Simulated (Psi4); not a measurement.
# GeH2O2 (SMILES [OH][Ge][OH]) at M06-L/def2-SVPD

What is the energy change on altering one bond length of GeH2O2 at M06-L/def2-SVPD? 

The calculation is run with Psi4 1.11.

## (1) The structure to begin with

GeH2O2: 5 atoms, total charge 0, spin state singlet. As SMILES, `[OH][Ge][OH]`. Geometry: relaxed at PBE0-D4/def2-TZVP. This is one conformer, not always the lowest.

Bond lengths: O1–Ge2 1.790 Å, Ge2–O3 1.790 Å, O1–H4 0.961 Å, O3–H5 0.961 Å. Angles: O1–Ge2–O3 102.4°, Ge2–O1–H4 118.8°, Ge2–O3–H5 118.8°.

## (2) Energy and forces at M06-L/def2-SVPD

File calc.dat:

```
memory 1600 MB

molecule system {
  O
  Ge 1 r2
  O 2 r3 1 a3
  H 1 r4 2 a4 3 d4
  H 3 r5 2 a5 1 d5

  r2 = 1.789818
  r3 = 1.789862
  a3 = 102.36801
  r4 = 0.961324
  a4 = 118.76235
  d4 = 0.08568
  r5 = 0.961335
  a5 = 118.76472
  d5 = -0.08234
  units angstrom
  symmetry c1
  no_reorient
  no_com
}

set {
  basis                def2-SVPD
  reference            rks
  puream               true
  e_convergence        1e-09
  d_convergence        1e-08
  scf_type             pk
  dft_radial_points    99
  dft_spherical_points 590
}

e, wfn = gradient('m06-l', return_wfn=True)
oeprop(wfn, 'MULLIKEN_CHARGES', 'DIPOLE', 'WIBERG_LOWDIN_INDICES')
print_variables()
```

Run with:

```bash
psi4 -n 1 calc.dat calc.out
```

calc.out:

```text
[...]
  Running in c1 symmetry.
[...]
  Nuclear repulsion =  189.662088137961092
[...]
  Multiplicity = 1
[...]
  Nalpha       = 25
  Nbeta        = 25
[...]
    Number of basis functions: 100
[...]
   @RKS iter   1: -2226.88855312155556   -2.29381e+00   2.50147e-02 ADIIS/DIIS
[...]
   @RKS iter  12: -2228.26075812474119   -3.50155e-11   7.50777e-09 DIIS
[...]
    Orbital Energies [Eh]
    ---------------------
    Doubly Occupied:
       1A   -398.056246     2A    -49.665543     3A    -44.101819
       4A    -44.100323     5A    -44.099165     6A    -18.976945
       7A    -18.976922     8A     -6.227924     9A     -4.356321
      10A     -4.352436    11A     -4.347561    12A     -1.146716
      13A     -1.145055    14A     -1.143019    15A     -1.139458
      16A     -1.136320    17A     -0.961266    18A     -0.936090
      19A     -0.521184    20A     -0.467126    21A     -0.369084
      22A     -0.316276    23A     -0.290886    24A     -0.285191
      25A     -0.252841
[...]
  @RKS Final Energy: -2228.26075812474119
   => Energetics <=
    Nuclear Repulsion Energy =            189.6620881379610921
    One-Electron Energy =               -3481.3259619009941161
    Two-Electron Energy =                1160.3554261159317775
    DFT Exchange-Correlation Energy =     -96.9523104776399265
    Empirical Dispersion Energy =           0.0000000000000000
    VV10 Nonlocal Energy =                  0.0000000000000000
    Total Energy =                      -2228.2607581247411872
[...]
  -Total Gradient:
     Atom            X                  Y                   Z
    ------   -----------------  -----------------  -----------------
       1        0.000026708259     0.000313700543     0.010913071506
       2       -0.000025900393    -0.013668229597    -0.011014661358
       3        0.000026386736     0.010716389851    -0.002020445872
       4       -0.000012963122     0.000934045066     0.001887895707
       5       -0.000012657644     0.002034623108     0.000500677061
[...]
 Multipole Moments:
 ------------------------------------------------------------------------------------
     Multipole            Electronic (a.u.)      Nuclear  (a.u.)        Total (a.u.)
 ------------------------------------------------------------------------------------
 L = 1.  Multiply by 2.5417464519 to convert [e a0] to [Debye]
 Dipole X            :          0.0009108           -0.0024896           -0.0015788
 Dipole Y            :          4.7629339           -5.1962813           -0.4333473
 Dipole Z            :          3.8314651           -4.1801649           -0.3486998
 Magnitude           :                                                    0.5562229
[...]
  Mulliken Charges: (a.u.)
   Center  Symbol    Alpha    Beta     Spin     Total
       1     O     4.30593  4.30593  0.00000 -0.61187
       2    GE    15.51627 15.51627  0.00000  0.96747
       3     O     4.30593  4.30593  0.00000 -0.61186
       4     H     0.43593  0.43593  0.00000  0.12813
       5     H     0.43594  0.43594  0.00000  0.12812
   Total alpha = 25.00000, Total beta = 25.00000, Total charge =  0.00000
  Wiberg Bond Indices using Orthogonal Lowdin Orbitals:
[...]
```

Wall time 25 s (1 thread of Intel Xeon 6975P-C (Granite Rapids), shared host); peak memory 0.79 GiB.

## (3) The distorted shape: the energy at M06-L/def2-SVPD

File job.dat:

```
memory 1600 mb

molecule molecule1 {
  O     -2.55806934    -0.37378972    -0.51534721
  Ge    -0.62185596    -1.87857863     1.81411818
  O      2.39849331    -0.45467000     1.27535726
  H     -1.80198992     0.85509918    -1.61913624
  H      2.58212178     0.96980745    -0.24169597
  units au
  symmetry c1
  no_reorient
  no_com
}

set {
  basis                def2-SVPD
  puream               true
  e_convergence        1e-09
  d_convergence        1e-08
  scf_type             pk
  dft_radial_points    99
  dft_spherical_points 590
}

energy_value, wavefunction = energy("m06-l", return_wfn=True)
oeprop(wavefunction, "MAYER_INDICES", "DIPOLE", "MULLIKEN_CHARGES")
print_variables()
```

Run with:

```bash
psi4 -n 1 job.dat job.out
```

job.out:

```text
[...]
  Running in c1 symmetry.
[...]
  Nuclear repulsion =  188.763799915602988
[...]
  Multiplicity = 1
[...]
  Nalpha       = 25
  Nbeta        = 25
[...]
    Number of basis functions: 100
[...]
   @RKS iter   1: -2226.86343948451577   -2.32374e+00   2.50105e-02 DIIS/ADIIS
[...]
   @RKS iter  13: -2228.24651890315272   -5.00222e-12   4.62524e-09 DIIS
[...]
    Orbital Energies [Eh]
    ---------------------
    Doubly Occupied:
       1A   -398.055258     2A    -49.664599     3A    -44.100863
       4A    -44.099366     5A    -44.098230     6A    -18.986050
       7A    -18.975731     8A     -6.226956     9A     -4.355327
      10A     -4.351480    11A     -4.346630    12A     -1.145685
      13A     -1.143909    14A     -1.142041    15A     -1.138476
      16A     -1.135371    17A     -0.953023    18A     -0.916754
      19A     -0.511987    20A     -0.453683    21A     -0.366759
      22A     -0.313428    23A     -0.287449    24A     -0.281741
      25A     -0.251935
[...]
  @RKS Final Energy: -2228.24651890315272
   => Energetics <=
    Nuclear Repulsion Energy =            188.7637999156029878
    One-Electron Energy =               -3479.6778902766345709
    Two-Electron Energy =                1159.5575522782087319
    DFT Exchange-Correlation Energy =     -96.8899808203300381
    Empirical Dispersion Energy =           0.0000000000000000
    VV10 Nonlocal Energy =                  0.0000000000000000
    Total Energy =                      -2228.2465189031527188
[...]
 Multipole Moments:
 ------------------------------------------------------------------------------------
     Multipole            Electronic (a.u.)      Nuclear  (a.u.)        Total (a.u.)
 ------------------------------------------------------------------------------------
 L = 1.  Multiply by 2.5417464519 to convert [e a0] to [Debye]
 Dipole X            :         20.5493201          -20.3958671            0.1534530
 Dipole Y            :         65.3262051          -64.9172873            0.4089178
 Dipole Z            :        -62.6732961           62.2710299           -0.4022661
 Magnitude           :                                                    0.5937841
[...]
  Mulliken Charges: (a.u.)
   Center  Symbol    Alpha    Beta     Spin     Total
       1     O     4.30420  4.30420  0.00000 -0.60840
       2    GE    15.51981 15.51981  0.00000  0.96038
       3     O     4.34757  4.34757  0.00000 -0.69513
       4     H     0.43733  0.43733  0.00000  0.12535
       5     H     0.39109  0.39109  0.00000  0.21781
   Total alpha = 25.00000, Total beta = 25.00000, Total charge = -0.00000
  Mayer Bond Indices:
[...]
```

Wall time 20 s (1 thread of Intel Xeon 6975P-C (Granite Rapids), shared host); peak memory 0.77 GiB.

## (4) What came out

Level: M06-L/def2-SVPD.

| quantity | value |
| --- | --- |
| first shape: total energy | -2228.26076 Eh |
| first shape: dipole moment | 1.41 D |
| first shape: HOMO energy | -6.88 eV |
| first shape: LUMO energy | -2.06 eV |
| first shape: HOMO–LUMO gap | 4.82 eV |
| first shape: largest force on an atom | 0.903 eV/Å |
| distorted shape: total energy | -2228.24652 Eh |
| distorted shape: dipole moment | 1.51 D |
| distorted shape: HOMO energy | -6.86 eV |
| distorted shape: LUMO energy | -2.03 eV |
| distorted shape: HOMO–LUMO gap | 4.83 eV |
| energy change with the O3–H5 bond stretched from 0.961 to 1.105 Å | 0.387 eV |

What this shows: With the O3–H5 bond stretched from 0.961 to 1.105 Å the energy rises by 0.39 eV (37.4 kJ/mol). The first shape isn't relaxed at this level, so the change isn't measured from a minimum. The largest force (first shape) is 0.90 eV/Å: the shape isn't a stationary point for this species at this level. Mulliken charges (distorted shape) run from -0.70 on O3 to +0.96 on Ge2; in a basis this large or diffuse they mean little.
